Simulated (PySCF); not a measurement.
# [Ac(H2O)]3+: forces at shaken geometries

How stiff is [Ac(H2O)]3+? Its atoms are displaced at random by several amounts. It is a constructed species; whether it can be made isn't addressed.

Program: PySCF 2.14.0. Level of theory: TPSS, Ac Stuttgart RSC 1997 with ECP60, O def2-SVP, H def2-SVP; scalar-relativistic core potentials, no spin–orbit coupling. These are calculated values, not measurements.

4 further runs of the same task are left out: 2 for a known fault of the program, 1 that didn't finish, 1 set aside as unsound or not needed.

### 1 Starting geometry

4 atoms, charge 3, spin multiplicity 1.

Bond lengths: Ac1–O2 2.405 Å, O2–H3 1.005 Å, O2–H4 1.005 Å. Angles: Ac1–O2–H3 128.9°, Ac1–O2–H4 128.9°, H3–O2–H4 102.2°.

As a file:

| atom | x (Å) | y (Å) | z (Å) |
| --- | --- | --- | --- |
| Ac1 | 0.0000 | 0.0000 | -0.0636 |
| O2 | 0.0000 | 0.0000 | 2.3417 |
| H3 | 0.7819 | 0.0000 | 2.9726 |
| H4 | -0.7819 | 0.0000 | 2.9726 |

Formal oxidation states: Ac +3. An earlier session relaxed this geometry at TPSS, Ac Stuttgart RSC 1997 with ECP60, O def2-SVP, H def2-SVP (singlet, point group C2v).

Its energy there is -450.637887 Eh.

### 2 Atoms moved at random, σ = 0.03 Å

run.py (the lines that set the calculation)

```python
mol = gto.M(atom='''
Ac    -0.01064     0.00470    -0.08043
O      0.01639     0.00725     2.36098
H      0.79372    -0.01142     2.94920
H     -0.79946    -0.00053     2.99349''',
    basis={'Ac': 'Stuttgart RSC 1997', 'O': 'def2-SVP', 'H': 'def2-SVP'},
    ecp={'Ac': 'Stuttgart RSC 1997'},
    charge=3, spin=0)
mf = dft.RKS(mol, xc='TPSS')
mf.grids.atom_grid = (50, 194)  # f atoms: unpruned, at least (60, 302)
mf = mf.density_fit()  # fitting sets: Ac AutoAux, O def2-universal-JKFIT, H def2-universal-JKFIT
mf.conv_tol = 1e-08; mf.max_cycle = 55
mf.kernel(dm0)  # dm0: the density of the relaxed state
```

Command:

```console
OMP_NUM_THREADS=2 python run.py
```

Standard output:

```text
init E= -450.627290995502
  HOMO = -0.912234542310976  LUMO = -0.697798714814981  gap/eV = 5.83510
cycle= 1 E= -450.636172112813  delta_E= -0.00888  |g|= 0.0224  |ddm|= 0.344
  HOMO = -0.903739530595054  LUMO = -0.697682171354878  gap/eV = 5.60711
cycle= 2 E= -450.636134921074  delta_E= 3.72e-05  |g|= 0.0264  |ddm|= 0.0409
  HOMO = -0.908994357082001  LUMO = -0.697115716455597  gap/eV = 5.76551
cycle= 3 E= -450.636252983647  delta_E= -0.000118  |g|= 0.0101  |ddm|= 0.0262
  HOMO = -0.90764632781341  LUMO = -0.697118245133695  gap/eV = 5.72876
cycle= 4 E= -450.636272145569  delta_E= -1.92e-05  |g|= 0.00101  |ddm|= 0.00788
  HOMO = -0.907724213194406  LUMO = -0.697103772561208  gap/eV = 5.73127
cycle= 5 E= -450.636272318164  delta_E= -1.73e-07  |g|= 0.000143  |ddm|= 0.00194
  HOMO = -0.907740440482705  LUMO = -0.697107006682339  gap/eV = 5.73163
cycle= 6 E= -450.636272321792  delta_E= -3.63e-09  |g|= 1.49e-05  |ddm|= 0.000397
  HOMO = -0.907740487816426  LUMO = -0.697105852632156  gap/eV = 5.73166
Extra cycle  E= -450.636272321813  delta_E= -2.09e-11  |g|= 1.06e-05  |ddm|= 0.000167
converged SCF energy = -450.636272321813
```

It took 5.8 s on 2 threads of Intel Xeon 6975P-C (Granite Rapids), shared host.

Result: E = -450.636272 Eh (+0.044 eV from the relaxed state), HOMO -24.70 eV, LUMO -18.97 eV, Mulliken charge on Ac1 +2.58 e, largest force component 1.853 eV/Å. 

| atom | Fx | Fy | Fz (eV/Å) |
| --- | --- | --- | --- |
| Ac1 | 0.016 | 0.011 | 0.303 |
| O2 | -1.853 | -0.031 | -0.707 |
| H3 | 0.839 | -0.004 | 0.893 |
| H4 | 0.998 | 0.025 | -0.489 |

### 3 Atoms moved at random, σ = 0.03 Å

Edit run.py (the lines that set the calculation) of step 2 so:

```diff
@@ -1,6 +1,6 @@
 mol = gto.M(atom='''
-Ac    -0.01064     0.00470    -0.08043
-O      0.01639     0.00725     2.36098
-H      0.79372    -0.01142     2.94920
-H     -0.79946    -0.00053     2.99349''',
+Ac     0.01200     0.00166    -0.04039
+O      0.01297     0.02089     2.34342
+H      0.79075    -0.00252     2.95722
+H     -0.81572    -0.02003     2.96299''',
     basis={'Ac': 'Stuttgart RSC 1997', 'O': 'def2-SVP', 'H': 'def2-SVP'},
```

Command:

```console
OMP_NUM_THREADS=2 python run.py
```

Standard output:

```text
init E= -450.625582763463
  HOMO = -0.924489158580133  LUMO = -0.697810947456148  gap/eV = 6.16823
cycle= 1 E= -450.636607411169  delta_E= -0.011  |g|= 0.0216  |ddm|= 0.371
  HOMO = -0.915721859851086  LUMO = -0.695153812372411  gap/eV = 6.00196
cycle= 2 E= -450.636525901392  delta_E= 8.15e-05  |g|= 0.0294  |ddm|= 0.0378
  HOMO = -0.92099970393112  LUMO = -0.694892714145094  gap/eV = 6.15268
cycle= 3 E= -450.636679432435  delta_E= -0.000154  |g|= 0.00834  |ddm|= 0.0275
  HOMO = -0.919893676767  LUMO = -0.695036488361011  gap/eV = 6.11868
cycle= 4 E= -450.636692563002  delta_E= -1.31e-05  |g|= 0.000536  |ddm|= 0.0105
  HOMO = -0.919914157509492  LUMO = -0.695057197425549  gap/eV = 6.11867
cycle= 5 E= -450.636692607693  delta_E= -4.47e-08  |g|= 0.000148  |ddm|= 0.00207
  HOMO = -0.919911132685602  LUMO = -0.695060221709813  gap/eV = 6.11850
cycle= 6 E= -450.636692611054  delta_E= -3.36e-09  |g|= 1.72e-05  |ddm|= 0.000516
  HOMO = -0.9199171326425  LUMO = -0.695059696596655  gap/eV = 6.11868
Extra cycle  E= -450.636692610989  delta_E= 6.48e-11  |g|= 2.44e-05  |ddm|= 0.000202
converged SCF energy = -450.636692610989
```

Run time: 5.6 s. Hardware: 2 threads of Intel Xeon 6975P-C (Granite Rapids), shared host.

Read off: E = -450.636693 Eh (+0.033 eV from the relaxed state), HOMO -25.03 eV, LUMO -18.91 eV, Mulliken charge on Ac1 +2.56 e, largest force component 1.359 eV/Å. 

| atom | Fx | Fy | Fz (eV/Å) |
| --- | --- | --- | --- |
| Ac1 | 0.021 | 0.030 | -0.234 |
| O2 | -1.359 | -0.160 | 0.163 |
| H3 | 0.283 | 0.036 | 0.520 |
| H4 | 1.054 | 0.095 | -0.449 |

### 4 Atoms moved at random, σ = 0.15 Å

Edit run.py (the lines that set the calculation) of step 3 so:

```diff
@@ -1,6 +1,6 @@
 mol = gto.M(atom='''
-Ac     0.01200     0.00166    -0.04039
-O      0.01297     0.02089     2.34342
-H      0.79075    -0.00252     2.95722
-H     -0.81572    -0.02003     2.96299''',
+Ac     0.17345     0.05891     0.09312
+O     -0.05266     0.21251     2.48872
+H      0.67435    -0.14066     2.81547
+H     -0.79514    -0.13076     2.82592''',
     basis={'Ac': 'Stuttgart RSC 1997', 'O': 'def2-SVP', 'H': 'def2-SVP'},
```

Command:

```console
OMP_NUM_THREADS=2 python run.py
```

Standard output:

```text
init E= -450.596670613752
  HOMO = -0.985639957715392  LUMO = -0.714923201602955  gap/eV = 7.36658
cycle= 1 E= -450.581000370884  delta_E= 0.0157  |g|= 0.172  |ddm|= 0.856
  HOMO = -0.90285590964714  LUMO = -0.711930775236585  gap/eV = 5.19534
cycle= 2 E= -450.569230187514  delta_E= 0.0118  |g|= 0.297  |ddm|= 0.364
  HOMO = -0.950904562857051  LUMO = -0.707281244159087  gap/eV = 6.62933
cycle= 3 E= -450.586391971095  delta_E= -0.0172  |g|= 0.033  |ddm|= 0.25
  HOMO = -0.947657464073551  LUMO = -0.708133138376212  gap/eV = 6.51779
cycle= 4 E= -450.586592453584  delta_E= -0.0002  |g|= 0.00314  |ddm|= 0.0593
  HOMO = -0.947389173883575  LUMO = -0.708143044936874  gap/eV = 6.51022
cycle= 5 E= -450.586593720327  delta_E= -1.27e-06  |g|= 0.00106  |ddm|= 0.0153
  HOMO = -0.947409991313556  LUMO = -0.708164820282018  gap/eV = 6.51019
cycle= 6 E= -450.586593898566  delta_E= -1.78e-07  |g|= 0.000132  |ddm|= 0.00205
  HOMO = -0.947423951898216  LUMO = -0.708157435481154  gap/eV = 6.51077
cycle= 7 E= -450.586593901953  delta_E= -3.39e-09  |g|= 1.49e-05  |ddm|= 0.000887
  HOMO = -0.947426641867942  LUMO = -0.708156014807447  gap/eV = 6.51089
Extra cycle  E= -450.586593901943  delta_E= 1.08e-11  |g|= 1.61e-05  |ddm|= 0.000162
converged SCF energy = -450.586593901943
```

Run time: 5.7 s. Hardware: 2 threads of Intel Xeon 6975P-C (Granite Rapids), shared host.

Read off: E = -450.586594 Eh (+1.396 eV from the relaxed state), HOMO -25.78 eV, LUMO -19.27 eV, Mulliken charge on Ac1 +2.56 e, largest force component 7.354 eV/Å. 

| atom | Fx | Fy | Fz (eV/Å) |
| --- | --- | --- | --- |
| Ac1 | -0.029 | 0.406 | -0.960 |
| O2 | -0.680 | 4.942 | -7.354 |
| H3 | 6.428 | -2.971 | 4.516 |
| H4 | -5.719 | -2.378 | 3.799 |

### 5 Results

| σ (Å) | energy rise (eV) | harmonic estimate −½ F·u (eV) | largest force component (eV/Å) |
| --- | --- | --- | --- |
| 0.03 | 0.044 | 0.044 | 1.85 |
| 0.03 | 0.033 | 0.032 | 1.36 |
| 0.15 | 1.396 | 0.640 | 7.35 |

Every displacement raises the energy. These are double-zeta-type bases without diffuse functions. Spin–orbit coupling is left out.
